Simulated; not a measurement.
# Gd2SO2 (Ce2O2S type): the equilibrium volume

Aim: the volume at which the pressure of Gd2SO2 (Ce2O2S type) vanishes.

Method: DFT r²SCAN, scalar-relativistic, plane waves, PAW (the target; the first runs use scalar-relativistic PBE).

2 further runs of the same task are left out: 1 that didn't finish, 1 set aside as unsound or not needed.

**1. Starting point**

The structure is trigonal, space group P-3m1 (No. 164). The conventional cell has a = 3.886 Å, b = 3.886 Å, c = 6.619 Å, α = 90.00°, β = 90.00°, γ = 120.00°. Gd (site symmetry 3m) has 4 O at 2.32 Å and 3 S at 2.91 Å as nearest neighbours. Around O (site symmetry 3m) lie 4 Gd at 2.32 Å. S (site symmetry -3m) has 6 Gd at 2.91 Å as nearest neighbours.

Coordinates:

```xyz
5
Lattice="3.8864 0.0000 0.0000 -1.9432 3.3657 0.0000 0.0000 0.0000 6.6195" Properties=species:S:1:pos:R:3 pbc="T T T"
Gd    0.0000    2.2438    1.8535
Gd    1.9432    1.1219    4.7660
O     0.0000    2.2438    4.1703
O     1.9432    1.1219    2.4492
S     0.0000    0.0000    0.0000
```

The moments start at Gd 7.00 μB.

**2. Relaxing cell and atoms (PBE, 6×6×4 mesh)**

Input file input.yaml:

```yaml
crystal:
  lattice:
    - [3.886391362, 0.0, 0.0]
    - [-1.943195681, 3.3657136485, 0.0]
    - [0.0, 0.0, 6.619464589]
  atoms:
    - { symbol: Gd, position: [0.3333333333, 0.6666666667, 0.28], spin: 7.0 }
    - { symbol: Gd, position: [0.6666666667, 0.3333333333, 0.72], spin: 7.0 }
    - { symbol: O, position: [0.3333333333, 0.6666666667, 0.63] }
    - { symbol: O, position: [0.6666666667, 0.3333333333, 0.37] }
    - { symbol: S, position: [0.0, 0.0, 0.0] }
basis:
  ecutwfc: 420
  ecutrho_ratio: 4
kpoints:
  mp_grid: { grid: [6, 6, 4] }
hamiltonian:
  xc: pbe
scf:
  occupations: { method: gaussian, width: 0.05 }
output:
  forces: true
  stress: true
  eigenvalues: true
  populations: true
magnetization:
  spin_polarized: true
relax:
  f_tol: 0.03
  max_steps: 60
  cell: { stress_tol: 0.3 }
```

On the command line:

```console
$ dft run input.yaml --threads 4 --pin off --max-ram 8192MiB --backend cpu --events-out ev --progress --plain --runs-dir out
```

The program printed:

```text
Warning: RAYON_NUM_THREADS=4 ignored (pool sized by the plan → 4); use --threads N
Gd: projections on atomic orbitals take those of the free atom [Kr 4d10] 4f7 5s2 5p6 5d1 6s2, of charge +0.00 (hamiltonian.pseudopotentials.projection_atoms); the dataset's partial waves leave at most 2.5e-4 of an orbital's norm unspanned inside its sphere
Engine: dft, aarch64-unknown-linux-gnu
Pseudopotentials: kind: paw
Pseudopotential: Gd, paw, valence charge 18, recommended cutoff 420 eV (normal), Gd.paw
Pseudopotential: O, paw, valence charge 6, recommended cutoff 420 eV (normal), O.paw
Pseudopotential: S, paw, valence charge 6, recommended cutoff 420 eV (normal), S.paw
Functional definition: PBE
  parameter kappa = 0.804
  parameter beta = 0.06672455060314922
  exchange = pbe_x(kappa = kappa, mu = beta*pi^2/3)
  correlation = pbe_c(beta = beta)
Crystal: 5 atoms, lattice volume = 86.586 Å³
Basis set: ecut = 420 eV, 1691 PW (Γ), exchange–correlation on 54×54×90 points (8 copies of the dense FFT grid, shifted against one another)
Bands: 41, of which v1, the nominal top of the filled ones, is band 27 counted from 1 (26 counted from 0)
Symmetry: 12 space group operations
Space group: P-3m1 (ITA 164), of the structure as read, at distance tolerance 4.4e-5 Å
Magnetic group: BNS 164.85 (UNI 1315), of the structure as read, at distance tolerance 4.4e-5 Å
k-points: 24 of 144
Non-local potential: Gd, projectors of the file, l = 0: 3, l = 1: 2, l = 2: 2, l = 3: 3
Non-local potential: O, projectors of the file, l = 0: 2, l = 1: 2, l = 2: 1
Non-local potential: S, projectors of the file, l = 0: 2, l = 1: 2, l = 2: 2
PAW form: soft (Blöchl's): semilocal exchange-correlation on the pseudo side does not see the compensation charge
PAW one-centre angular grid: Gd, 590 points (default); XC on 64 Gauss nodes
PAW one-centre angular grid: O, 110 points (default); XC on 64 Gauss nodes
PAW one-centre angular grid: S, 110 points (default); XC on 64 Gauss nodes
Initial density: superposition of atomic densities (chi_scale 0.1, normalization cell, long waves kept (reshape's long-wave potential 0.26 eV rms))
Starting moments: Σ|m| = 14 μB on 2 of 5 sites
Initial wavefunctions: pseudopotential atomic-orbital guess
Functional: x = pbe(κ = 0.804, μ = 0.2195149727645171), c = pbe(β = 0.06672455060314922)
SCF iter   1: F=—  HF=-20713.211733 eV  |F-HF|=—  |Δ(HF+E_count)|=         —  Δρ=4.87e-2 (↑4.87e-2 ↓4.65e-2)  dr2=8.39e0  dr2_m=3.85e-1  M=14.000 μB ∫|m|=14.000 μB  β_m=0.30  ethr=3.10e-3  ⟨swp⟩=5.5  Hψ=7013  notcnv=0  defer=1
Mixer restart at iter 1: flushing history
preconditioner: auto → Resta (q_TF=auto, 2.522 Å⁻¹)  ε∞=6.9  [insulator: Δε(μ)=0.693 eV  Ē_g=11.659 eV  σ=0.050 eV  W_gap=1.00  n_scr=22 (ndim 8)  ℏωp=28.2 eV  f_vac=0.000  D(μ)=0.00/eV (n_scr^D=0)  ε∞_Penn≈6.9]
spin=Collinear: Resta preconditioning applied to the charge; magnetization (m = ρ↑ − ρ↓) channel mixes plain (no charge-response kernel on spin).
SCF iter   2: F=—  HF=-20711.903231 eV  |F-HF|=—  |Δ(HF+E_count)|=    1.31e0  Δρ=2.62e-2 (↑2.34e-2 ↓2.62e-2)  dr2=1.76e0  dr2_m=2.72e-1  M=14.000 μB ∫|m|=14.000 μB  β_m=0.40  ethr=3.10e-3  ⟨swp⟩=3.0  Hψ=4103  notcnv=0  defer=210
SCF iter   3: F=—  HF=-20711.923338 eV  |F-HF|=—  |Δ(HF+E_count)|=   2.01e-2  Δρ=1.68e-2 (↑1.29e-2 ↓1.68e-2)  dr2=5.75e-1  dr2_m=1.05e-1  M=14.000 μB ∫|m|=14.000 μB  β_m=0.60  ethr=3.10e-3  ⟨swp⟩=2.5  Hψ=2824  notcnv=0  defer=210
SCF iter   4: F=—  HF=-20712.109066 eV  |F-HF|=—  |Δ(HF+E_count)|=   1.86e-1  Δρ=4.02e-3 (↑4.02e-3 ↓3.90e-3)  dr2=5.99e-2  dr2_m=9.67e-4  M=14.000 μB ∫|m|=14.000 μB  β_m=0.68  ethr=1.07e-3  ⟨swp⟩=3.0  Hψ=3856  notcnv=0  defer=210
SCF iter   5: F=—  HF=-20712.120033 eV  |F-HF|=—  |Δ(HF+E_count)|=   1.10e-2  Δρ=1.91e-3 (↑1.37e-3 ↓1.91e-3)  dr2=1.26e-2  dr2_m=4.64e-4  M=14.000 μB ∫|m|=14.001 μB  β_m=0.71  ethr=1.11e-4  ⟨swp⟩=3.1  Hψ=4207  notcnv=0  defer=207
SCF iter   6: F=—  HF=-20712.119254 eV  |F-HF|=—  |Δ(HF+E_count)|=   7.80e-4  Δρ=6.82e-4 (↑6.82e-4 ↓5.58e-4)  dr2=1.73e-3  dr2_m=8.86e-5  M=14.000 μB ∫|m|=14.004 μB  β_m=0.85  ethr=2.34e-5  ⟨swp⟩=2.2  Hψ=3246  notcnv=0  defer=207
SCF iter   7: F=—  HF=-20712.120737 eV  |F-HF|=—  |Δ(HF+E_count)|=   1.48e-3  Δρ=3.32e-4 (↑2.30e-4 ↓3.32e-4)  dr2=4.67e-4  dr2_m=8.21e-6  M=14.000 μB ∫|m|=14.004 μB  β_m=0.93  ethr=3.21e-6  ⟨swp⟩=2.0  Hψ=3300  notcnv=0  defer=207
SCF iter   8: F=—  HF=-20712.121002 eV  |F-HF|=—  |Δ(HF+E_count)|=   2.65e-4  Δρ=1.23e-4 (↑8.27e-5 ↓1.23e-4)  dr2=5.11e-5  dr2_m=2.52e-6  M=14.000 μB ∫|m|=14.004 μB  β_m=0.96  ethr=8.64e-7  ⟨swp⟩=2.1  Hψ=2755  notcnv=0  defer=207
SCF iter   9: F=—  HF=-20712.121245 eV  |F-HF|=—  |Δ(HF+E_count)|=   2.43e-4  Δρ=2.41e-5 (↑2.41e-5 ↓2.37e-5)  dr2=2.25e-6  dr2_m=7.06e-8  M=14.000 μB ∫|m|=14.004 μB  β_m=0.98  ethr=9.46e-8  ⟨swp⟩=2.1  Hψ=3169  notcnv=0  defer=207
SCF iter  10: F=—  HF=-20712.121246 eV  |F-HF|=—  |Δ(HF+E_count)|=   1.24e-6  Δρ=2.22e-5 (↑1.14e-5 ↓2.22e-5)  dr2=8.98e-7  dr2_m=2.76e-8  M=14.000 μB ∫|m|=14.004 μB  β_m=0.88  ethr=4.16e-9  ⟨swp⟩=2.0  Hψ=2916  notcnv=0  defer=207
SCF iter  11: F=—  HF=-20712.121246 eV  |F-HF|=—  |Δ(HF+E_count)|=   6.64e-8  Δρ=7.27e-6 (↑7.27e-6 ↓5.05e-6)  dr2=1.14e-7  dr2_m=1.46e-9  M=14.000 μB ∫|m|=14.004 μB  β_m=0.76  ethr=1.66e-9  ⟨swp⟩=2.4  Hψ=3124  notcnv=0  defer=207
SCF iter  12: F=-20712.121246 eV  HF=-20712.121246 eV  |F-HF|=4.63e-9  |Δ(HF+E_count)|=   2.19e-9  Δρ=1.81e-6 (↑1.57e-6 ↓1.81e-6)  dr2=4.70e-9  dr2_m=1.10e-9  M=14.000 μB ∫|m|=14.004 μB  ethr=1.85e-10  ⟨swp⟩=10.6  Hψ=9243  notcnv=0
SCF 1 converged in 12 iterations: F = -20712.121246 eV  dr2 = 4.70e-9
relax step   1: F+E_penalty+E_count = -20712.12124612 eV  Δ(F+E_penalty+E_count) = +0.000e0 eV  max|allowed force component| = 1.403e-1 eV/Å  Δτ_max = 0.0000 Å  P = -0.052 GPa  Ω = 86.586 Å³  (12 SCF iters, dr2 threshold 1.00e-7 eV, accepted)
[... 17 lines left out ...]
relax step   2: F+E_penalty+E_count = -20712.11457646 eV  Δ(F+E_penalty+E_count) = +6.670e-3 eV  max|allowed force component| = 3.574e-1 eV/Å  Δτ_max = 0.0301 Å  P = -0.325 GPa  Ω = 87.342 Å³  energy of the carried Pulay correction = -1.381e-3 eV  (8 SCF iters, dr2 threshold 5.00e-7 eV, rejected (line search))
[... 16 lines left out ...]
relax step   3: F+E_penalty+E_count = -20712.12579478 eV  Δ(F+E_penalty+E_count) = -4.549e-3 eV  max|allowed force component| = 7.446e-2 eV/Å  Δτ_max = 0.0114 Å  P = -0.080 GPa  Ω = 86.780 Å³  energy of the carried Pulay correction = -3.553e-4 eV  (10 SCF iters, accepted)
[... 10 lines left out ...]
relax step   4: F+E_penalty+E_count = -20712.12624720 eV  Δ(F+E_penalty+E_count) = -4.524e-4 eV  max|allowed force component| = 4.127e-2 eV/Å  Δτ_max = 0.0046 Å  P = -0.015 GPa  Ω = 86.751 Å³  energy of the carried Pulay correction = -3.034e-4 eV  (5 SCF iters, dr2 threshold 3.47e-7 eV, accepted)
[... 10 lines left out ...]
relax step   5: F+E_penalty+E_count = -20712.12647621 eV  Δ(F+E_penalty+E_count) = -2.290e-4 eV  max|allowed force component| = 2.321e-2 eV/Å  Δτ_max = 0.0012 Å  P = -0.003 GPa  Ω = 86.722 Å³  energy of the carried Pulay correction = -2.504e-4 eV  (5 SCF iters, dr2 threshold 1.06e-7 eV, accepted)
[... 9 lines left out ...]
relax step   6: F+E_penalty+E_count = -20712.12703248 eV  Δ(F+E_penalty+E_count) = -5.563e-4 eV  max|allowed force component| = 2.288e-2 eV/Å  Δτ_max = 0.0000 Å  P = +0.005 GPa  Ω = 86.722 Å³  stress off target by 1.37e-1 GPa  SCF on the basis re-selected at this cell (its energy is not comparable with the rows above)  (4 SCF iters)
basis re-selected at this cell: Δ(F+E_penalty+E_count) = -5.563e-4 eV, ΔP = +0.008 GPa vs the last step (what re-selecting the basis moved, of the pressure what is left beyond the Pulay correction that the steps carried, after the strain that the cell walked since its last selection, with what the two solves' SCF thresholds leave and, on support functions, any second-order correction that the steps lacked; it is no measure of the basis error at this ecutwfc). This SCF's stress stands 1.37e-1 GPa from its target on what of the cell is left free (relax.cell.stress_tol is 3.00e-1 GPa) and its largest allowed force component is 2.29e-2 eV/Å (relax.f_tol is 3.00e-2 eV/Å): within both
SCF converged after 4 iterations
Magnetization: 14.0000 μB (34.0000 up, 20.0000 down)
Absolute magnetization: 14.0043 μB (∫|ρ↑−ρ↓|, with the PAW one-centre terms)
Spin contamination: 0.0143 ħ² per cell (⟨S²⟩ above its minimum at these occupations)
Per-site moments (μB) at R_I (Å): [(6.797267680390273, 0.9541684337410655), (6.797267680390267, 0.9541684337410657), (0.007023936545379105, 0.9541684337410657), (0.007023936545378767, 0.9541684337410655), (0.0066860912742994156, 1.2049901236426594)]
Free energy (F): -20712.127032 eV
Harris-Foulkes:  -20712.127032 eV  (|F-HF|=1.87e-9)
Internal energy: -20712.127032 eV  (E = F + TS)
E sigma→0 (E₀):  -20712.127032 eV
Fermi energy:    11.836253 eV
--- Per-component energies (eV) ---
  E_band       = 13.526382
  E_kinetic    = 1266.910771
  E_local      = -5111.231339  (includes V_loc(G=0)·N_el)
  E_nonlocal   = 701.215234
  E_hartree    = 2113.691924
  E_xc         = -715.825448
  E_vxc        = -787.588141  (∫ρ·V_xc dr)
  E_paw        = -13814.718215  (= ΣΔE_a)
  E_vpaw       = -283.168886  (= ΣTr[D̂ρ^β])
  E_aug_tail   = 0.004869  (compensation charges beyond the density's cutoff)
  E_ewald      = -5152.174828
  E_smearing   = -0.000000  (= −TS)
  E_closure    = -0.000000  (closes the sum)
  Σ components = -20712.127032   (vs F -20712.127032, Δ=0.00e0)
--- Forces (eV/Å), atoms counted from 1 ---
  atom   1  Gd     0.00000000     0.00000000    -0.02288395
  atom   2  Gd    -0.00000000    -0.00000000     0.02288395
  atom   3  O     -0.00000000     0.00000000     0.00838448
  atom   4  O     -0.00000000    -0.00000000    -0.00838448
  atom   5  S      0.00000000     0.00000000     0.00000000
  max |Σ_I F_I| component: 6.48e-17 eV/Å
--- Stress (GPa, compression-positive) ---
       -0.061437      -0.000000       0.000000
       -0.000000      -0.061437      -0.000000
        0.000000      -0.000000       0.136558
  P = ⅓ Tr σ = 0.0046 GPa (0.046 kbar)
--- Band table (eV; the first three rows and the last of 48) ---
  k-point 0 ↑: bands = ["-32.4824", "-32.4466", "-10.5569", "-9.8386", "-9.8386", "-9.7636", "-9.7636", "-9.7577", "-5.8525", "-5.7199", "-0.2635", "7.2167", "7.2167", "7.2288", "7.3307", "7.4355", "7.4355", "7.9139", "7.9938", "7.9938", "8.0456", "8.0656", "8.0656", "8.0991", "8.1024", "8.2403", "8.2403", "8.2552", "8.4038", "8.4038", "8.6627", "10.5265", "10.7270", "10.7270", "14.0053", "14.8608", "14.8608", "15.4097", "16.5546", "16.5546", "16.7025"]
[... 3 lines left out ...]
--- Relaxed structure (5 steps of the walk, 4 accepted, 1 SCFs on fresh bases) ---
  F+E_penalty+E_count = -20712.12703248 eV   max|allowed force component| = 2.288e-2 eV/Å   (the final SCF, on the basis selected at the relaxed cell)
  cell:  # Å, volume = 86.7223 Å³
    - [3.8705753204669833, -4.737285177478809e-33, -8.210605810265176e-19]
    - [-1.9352876602334916, 3.352016554785502, 4.1053029051326134e-19]
    - [-1.3984647801307624e-18, 1.0950436363945741e-32, 6.684191886292212]
  atoms:
    - { symbol: Gd, position: [0.33333333333333326, 0.6666666666666665, 0.2814657017898028] }
    - { symbol: Gd, position: [0.6666666666666666, 0.33333333333333326, 0.7185342982101972] }
    - { symbol: O, position: [0.33333333333333326, 0.6666666666666665, 0.6291686258189007] }
    - { symbol: O, position: [0.6666666666666666, 0.33333333333333326, 0.3708313741810992] }
    - { symbol: S, position: [2.0721816023263203e-35, 5.722203804337333e-36, -1.0482560652168221e-19] }
--- Löwdin populations: 5 sites ---
  site symbol       q [e]    m [muB]
     0     Gd     17.1368     6.9706
     1     Gd     17.1368     6.9706
     2      O      6.5985     0.0200
     3      O      6.5985     0.0200
     4      S      6.4301     0.0146
  spilling = 0.001839 (of n_electrons = 54.000000)
```

It took 26 s on 4 threads of Arm Neoverse V1, shared host; peak memory 0.53 GiB.

The steps of the relaxation:

```
step  energy from step 1 (meV/atom)  largest force component (eV/Å)  pressure (GPa)  volume (Å³/atom)
   1                            0.0                           0.140           -0.05            17.317
   2                            1.3                           0.357           -0.32            17.468
   3                           -0.9                           0.074           -0.08            17.356
   4                           -1.0                           0.041           -0.01            17.350
   5                           -1.0                           0.023            0.00            17.344
   6                           -1.2                           0.023            0.00            17.344
```

Step 1 is the start. Step 2 was tried and not accepted. Step 6 repeats the geometry before it on a plane-wave basis chosen anew for the final cell, which shifts the energy by -0.1 meV/atom.

Result: volume 17.344 Å³/atom, pressure 0.00 GPa, mesh gap 2.01 eV, moments in the atoms' spheres Gd 6.80 μB.

(Continued in part 2 of 4.)
